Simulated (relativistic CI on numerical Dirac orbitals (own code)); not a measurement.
# Ions of plutonium: ground levels and radial parameters

Each member is run with a single configuration, to see the trend of ground level, magnetic moment, spin-orbit coupling and shell size.

Program: relativistic CI on numerical Dirac orbitals (own code) version 3. Level of theory: Dirac-Coulomb-Breit CI, KLI orbitals optimised for each configuration, model QED (radiative potential, 1s self-energy scaled to tabulated hydrogen-like ionisation energies), valence Slater integrals scaled by 0.9. These are calculated values, not measurements, unless marked.

**1. Starting point**

* members: Pu⁹⁺ [Xe] 4f14 5d10 5f3 6s2 6p2, Pu¹⁰⁺ [Xe] 4f14 5d10 5f2 6s2 6p2, Pu¹¹⁺ [Xe] 4f14 5d10 5f 6s2 6p2, Pu¹²⁺ [Xe] 4f14 5d10 6s2 6p2, Pu¹³⁺ [Xe] 4f14 5d10 6s2 6p, Pu¹⁵⁺ [Xe] 4f14 5d10 6s
* Slater scale: 0.9

**2. Pu⁹⁺, [Xe] 4f14 5d10 5f3 6s2 6p2**

The run's settings:

```ini
atom Pu  Z=94  charge=9  electrons=85
nucleus A=244  rms_radius_fm=5.8948
hamiltonian dirac-coulomb  breit=on  qed=on  c_scale=1
orbitals kli  potential=per-configuration
slater_scale 0.9
correlation none
mixing on
configurations
  [Xe] 4f14 5d10 5f3 6s2 6p2
end
```

On the command line:

```
$ python run_levels.py task.json out
```

The settings of every run stand in task.json; they run in order.

The program writes no log. Results of the run, from its result record (rounded, main fields):

```text
{
  "status": "converged",
  "levels [i, E_cm, J2, conf, term, w_term, jj, w_jj, g]": [
    [0, 0, 9, "5f3 6p2", "4I*", 0.3808, "5f5/2^3 6p1/2^2", 0.8405, 0.7475],
    [1, 10388.881, 11, "5f3 6p2", "4I*", 0.2955, "5f5/2^2 5f7/2 6p1/2^2", 0.9257, 0.9662],
    [2, 13949.382, 3, "5f3 6p2", "4F*", 0.3729, "5f5/2^3 6p1/2^2", 0.81, 0.6226],
    [3, 19001.391, 13, "5f3 6p2", "4I*", 0.2425, "5f5/2 5f7/2^2 6p1/2^2", 0.5214, 1.09],
    [4, 20087.052, 5, "5f3 6p2", "4G*", 0.2402, "5f5/2^3 6p1/2^2", 0.591, 0.8358],
    [5, 20169.325, 9, "5f3 6p2", "2G*", 0.1769, "5f5/2^2 5f7/2 6p1/2^2", 0.8158, 1.017],
    [6, 23479.525, 5, "5f3 6p2", "4G*", 0.2232, "5f5/2^2 5f7/2 6p1/2^2", 0.786, 0.8066],
    [7, 23855.879, 3, "5f3 6p2", "6P*", 0.2483, "5f5/2^2 5f7/2 6p1/2^2", 0.8732, 1.577]
  ],
  "n_levels_all": 589,
  "total_energy [Ha]": -29568.107341,
  "configurations [conf, odd, states, E_av_cm, breit_Ha, qed_Ha, corr_Ha]": [
    ["5f3 6p2", 1, 5460, 197813, 40.65, 28.74, "-"]
  ],
  "radial 5f3 6p2 [Ha, bohr]": {"<r^-3>(5f)": 9.4668, "<r^1>(5f)": 1.0966, "<r^2>(5f)": 1.3873, "<r^4>(5f)": 3.1114, "<r^6>(5f)": 10.377, "F2(5f,5f)": 0.42421, "F4(5f,5f)": 0.28206, "F6(5f,5f)": 0.20888, "zeta(5f)": 0.012536, "<r^-3>(6p)": 145.34, "<r^1>(6p)": 1.5013, "<r^2>(6p)": 2.5049, "<r^4>(6p)": 8.6573, "F2(6p,6p)": 0.32813, "F2(5f,6p)": 0.30805, "G2(5f,6p)": 0.18769, "G4(5f,6p)": 0.14491, "zeta(6p)": 0.36062}
}
```

It took 0.24 s on 1 thread, shared host.

**3. Pu¹⁰⁺, [Xe] 4f14 5d10 5f2 6s2 6p2**

The run's settings:

```ini
atom Pu  Z=94  charge=10  electrons=84
nucleus A=244  rms_radius_fm=5.8948
hamiltonian dirac-coulomb  breit=on  qed=on  c_scale=1
orbitals kli  potential=per-configuration
slater_scale 0.9
correlation none
mixing on
configurations
  [Xe] 4f14 5d10 5f2 6s2 6p2
end
```

Result record:

```text
{
  "status": "converged",
  "levels [i, E_cm, J2, conf, term, w_term, jj, w_jj, g]": [
    [0, 0, 8, "5f2 6p2", "3H", 0.3692, "5f5/2^2 6p1/2^2", 0.9626, 0.8147],
    [1, 7609.9643, 4, "5f2 6p2", "3F", 0.4061, "5f5/2^2 6p1/2^2", 0.8744, 0.704],
    [2, 13133.799, 10, "5f2 6p2", "3H", 0.2775, "5f5/2 5f7/2 6p1/2^2", 0.9807, 1.031],
    [3, 18148.561, 6, "5f2 6p2", "3F", 0.2864, "5f5/2 5f7/2 6p1/2^2", 0.9796, 1.085],
    [4, 18438.738, 8, "5f2 6p2", "3F", 0.2541, "5f5/2 5f7/2 6p1/2^2", 0.9607, 1.09],
    [5, 23882.723, 12, "5f2 6p2", "3H", 0.3246, "5f7/2^2 6p1/2^2", 0.5325, 1.153],
    [6, 28650.358, 0, "5f2 6p2", "3P", 0.5486, "5f5/2^2 6p1/2^2", 0.8314, "-"],
    [7, 30620.648, 4, "5f2 6p2", "3P", 0.2125, "5f5/2 5f7/2 6p1/2^2", 0.8192, 1.173]
  ],
  "n_levels_all": 171,
  "total_energy [Ha]": -29563.364648,
  "configurations [conf, odd, states, E_av_cm, breit_Ha, qed_Ha, corr_Ha]": [
    ["5f2 6p2", 0, 1365, 189561, 40.65, 28.74, "-"]
  ],
  "radial 5f2 6p2 [Ha, bohr]": {"<r^-3>(5f)": 10.07, "<r^1>(5f)": 1.0664, "<r^2>(5f)": 1.3072, "<r^4>(5f)": 2.7143, "<r^6>(5f)": 8.2475, "F2(5f,5f)": 0.43764, "F4(5f,5f)": 0.292, "F6(5f,5f)": 0.21667, "zeta(5f)": 0.013529, "<r^-3>(6p)": 155.44, "<r^1>(6p)": 1.468, "<r^2>(6p)": 2.3938, "<r^4>(6p)": 7.86, "F2(6p,6p)": 0.33527, "F2(5f,6p)": 0.31448, "G2(5f,6p)": 0.18564, "G4(5f,6p)": 0.1448, "zeta(6p)": 0.38316}
}
```

Wall time 0.13 s (1 thread, shared host).

**4. Pu¹¹⁺, [Xe] 4f14 5d10 5f 6s2 6p2**

The run's settings:

```ini
atom Pu  Z=94  charge=11  electrons=83
nucleus A=244  rms_radius_fm=5.8948
hamiltonian dirac-coulomb  breit=on  qed=on  c_scale=1
orbitals kli  potential=per-configuration
slater_scale 0.9
correlation none
mixing on
configurations
  [Xe] 4f14 5d10 5f 6s2 6p2
end
```

Result record:

```text
{
  "status": "converged",
  "levels [i, E_cm, J2, conf, term, w_term, jj, w_jj, g]": [
    [0, 0, 5, "5f 6p2", "2F*", 0.357, "5f5/2 6p1/2^2", 0.9895, 0.8456],
    [1, 15182.898, 7, "5f 6p2", "2F*", 0.3085, "5f7/2 6p1/2^2", 0.986, 1.147],
    [2, 117260.11, 5, "5f 6p2", "4G*", 0.4579, "5f5/2 6p1/2 6p3/2", 0.9914, 0.9202],
    [3, 118123.73, 7, "5f 6p2", "4G*", 0.5005, "5f5/2 6p1/2 6p3/2", 0.9745, 0.9498],
    [4, 123551.35, 3, "5f 6p2", "4F*", 0.6373, "5f5/2 6p1/2 6p3/2", 0.9988, 0.6166],
    [5, 129092.98, 7, "5f 6p2", "4D*", 0.4649, "5f7/2 6p1/2 6p3/2", 0.6345, 1.189],
    [6, 129111.67, 9, "5f 6p2", "4G*", 0.5718, "5f5/2 6p1/2 6p3/2", 0.6319, 1.091],
    [7, 133165.56, 5, "5f 6p2", "2F*", 0.5643, "5f5/2 6p1/2 6p3/2", 0.8451, 0.953]
  ],
  "n_levels_all": 30,
  "total_energy [Ha]": -29557.886556,
  "configurations [conf, odd, states, E_av_cm, breit_Ha, qed_Ha, corr_Ha]": [
    ["5f 6p2", 1, 210, 183235, 40.66, 28.75, "-"]
  ],
  "radial 5f 6p2 [Ha, bohr]": {"<r^-3>(5f)": 10.681, "<r^1>(5f)": 1.0391, "<r^2>(5f)": 1.2375, "<r^4>(5f)": 2.3967, "<r^6>(5f)": 6.698, "zeta(5f)": 0.014544, "<r^-3>(6p)": 165.69, "<r^1>(6p)": 1.4368, "<r^2>(6p)": 2.2923, "<r^4>(6p)": 7.1716, "F2(6p,6p)": 0.34215, "F2(5f,6p)": 0.32068, "G2(5f,6p)": 0.18356, "G4(5f,6p)": 0.14459, "zeta(6p)": 0.40614}
}
```

It took 0.1 s on 1 thread, shared host.

**5. Pu¹²⁺, [Xe] 4f14 5d10 6s2 6p2**

The run's settings:

```ini
atom Pu  Z=94  charge=12  electrons=82
nucleus A=244  rms_radius_fm=5.8948
hamiltonian dirac-coulomb  breit=on  qed=on  c_scale=1
orbitals kli  potential=per-configuration
slater_scale 0.9
correlation none
mixing on
configurations
  [Xe] 4f14 5d10 6s2 6p2
end
```

Result record:

```text
{
  "status": "converged",
  "levels [i, E_cm, J2, conf, term, w_term, jj, w_jj, g]": [
    [0, 0, 0, "6p2", "3P", 0.7246, "6p1/2^2", 0.996, "-"],
    [1, 128448.02, 2, "6p2", "3P", 1, "6p1/2 6p3/2", 1, 1.5],
    [2, 138622.27, 4, "6p2", "1D", 0.6139, "6p1/2 6p3/2", 0.997, 1.192],
    [3, 275829.27, 4, "6p2", "3P", 0.6139, "6p3/2^2", 0.997, 1.308],
    [4, 298186.06, 0, "6p2", "1S", 0.7246, "6p3/2^2", 0.996, "-"]
  ],
  "n_levels_all": 5,
  "total_energy [Ha]": -29551.666767,
  "configurations [conf, odd, states, E_av_cm, breit_Ha, qed_Ha, corr_Ha]": [
    ["6p2", 0, 15, 183719, 40.66, 28.75, "-"]
  ],
  "radial 6p2 [Ha, bohr]": {"<r^-3>(6p)": 176.06, "<r^1>(6p)": 1.4075, "<r^2>(6p)": 2.1992, "<r^4>(6p)": 6.5728, "F2(6p,6p)": 0.34882, "zeta(6p)": 0.42948}
}
```

It took 0.091 s on 1 thread, shared host.

**6. Pu¹³⁺, [Xe] 4f14 5d10 6s2 6p**

The run's settings:

```ini
atom Pu  Z=94  charge=13  electrons=81
nucleus A=244  rms_radius_fm=5.8948
hamiltonian dirac-coulomb  breit=on  qed=on  c_scale=1
orbitals kli  potential=per-configuration
slater_scale 0.9
correlation none
mixing on
configurations
  [Xe] 4f14 5d10 6s2 6p
end
```

Result record:

```text
{
  "status": "converged",
  "levels [i, E_cm, J2, conf, term, w_term, jj, w_jj, g]": [
    [0, 0, 1, "6p", "2P*", 1, "6p1/2", 1, 0.6648],
    [1, 146597.43, 3, "6p", "2P*", 1, "6p3/2", 1, 1.333]
  ],
  "n_levels_all": 2,
  "total_energy [Ha]": -29544.282645,
  "configurations [conf, odd, states, E_av_cm, breit_Ha, qed_Ha, corr_Ha]": [
    ["6p", 1, 6, 97731.6, 40.65, 28.75, "-"]
  ],
  "radial 6p [Ha, bohr]": {"<r^-3>(6p)": 183.72, "<r^1>(6p)": 1.3879, "<r^2>(6p)": 2.1383, "<r^4>(6p)": 6.1957, "zeta(6p)": 0.44519}
}
```

Run time: 0.086 s. Hardware: 1 thread, shared host.

**7. Pu¹⁵⁺, [Xe] 4f14 5d10 6s**

The run's settings:

```ini
atom Pu  Z=94  charge=15  electrons=79
nucleus A=244  rms_radius_fm=5.8948
hamiltonian dirac-coulomb  breit=on  qed=on  c_scale=1
orbitals kli  potential=per-configuration
slater_scale 0.9
correlation none
mixing on
configurations
  [Xe] 4f14 5d10 6s
end
```

Result record:

```text
{
  "status": "converged",
  "levels [i, E_cm, J2, conf, term, w_term, jj, w_jj, g]": [
    [0, 0, 1, "6s", "2S", 1, "6s", 1, 2.001]
  ],
  "n_levels_all": 1,
  "total_energy [Ha]": -29526.758537,
  "configurations [conf, odd, states, E_av_cm, breit_Ha, qed_Ha, corr_Ha]": [
    ["6s", 0, 2, 0, 40.64, 28.74, "-"]
  ],
  "radial 6s [Ha, bohr]": {"<r^1>(6s)": 1.2081, "<r^2>(6s)": 1.6167, "<r^4>(6s)": 3.5065}
}
```

It took 0.078 s on 1 thread, shared host.

**8. The trend**

```csv
ion,open shell,lowest level,LS (%),g,moment (μB),ζ (cm⁻¹),F² (cm⁻¹),<r> (bohr)
Pu⁹⁺,5f,4I°9/2 + 6K°,38,0.748,3.72,2751,93104,1.10
Pu¹⁰⁺,5f,3H4 + 5I,37,0.815,3.64,2969,96052,1.07
Pu¹¹⁺,5f,2F°5/2 + 4G°,36,0.846,2.50,3192,-,1.04
Pu¹²⁺,6p,3P0,72,-,0.00,94260,76556,1.41
Pu¹³⁺,6p,2P°1/2,100,0.665,0.58,97710,-,1.39
Pu¹⁵⁺,6s,2S1/2,100,2.001,1.73,-,-,1.21
```

ζ, F² and <r> are unscaled and averaged over j; the moment is g√(J(J+1)) of the lowest level.

**9. Outcome**

```
           quantity                                                                                        value
      lowest levels  Pu⁹⁺ 4I°9/2 + 6K°, Pu¹⁰⁺ 3H4 + 5I, Pu¹¹⁺ 2F°5/2 + 4G°, Pu¹²⁺ 3P0, Pu¹³⁺ 2P°1/2, Pu¹⁵⁺ 2S1/2
     largest moment                                                                               3.72 μB (Pu⁹⁺)
<r>, first and last                                                                        5f 1.10, 6s 1.21 bohr
```

In words: The open shell changes along the series (5f, 6p, 6s), so ζ and <r> compare only within one shell. The largest moment belongs to Pu⁹⁺. For Pu⁹⁺, Pu¹⁰⁺, Pu¹¹⁺ the LS label holds under 70 % of the lowest level: spin-orbit coupling mixes terms.
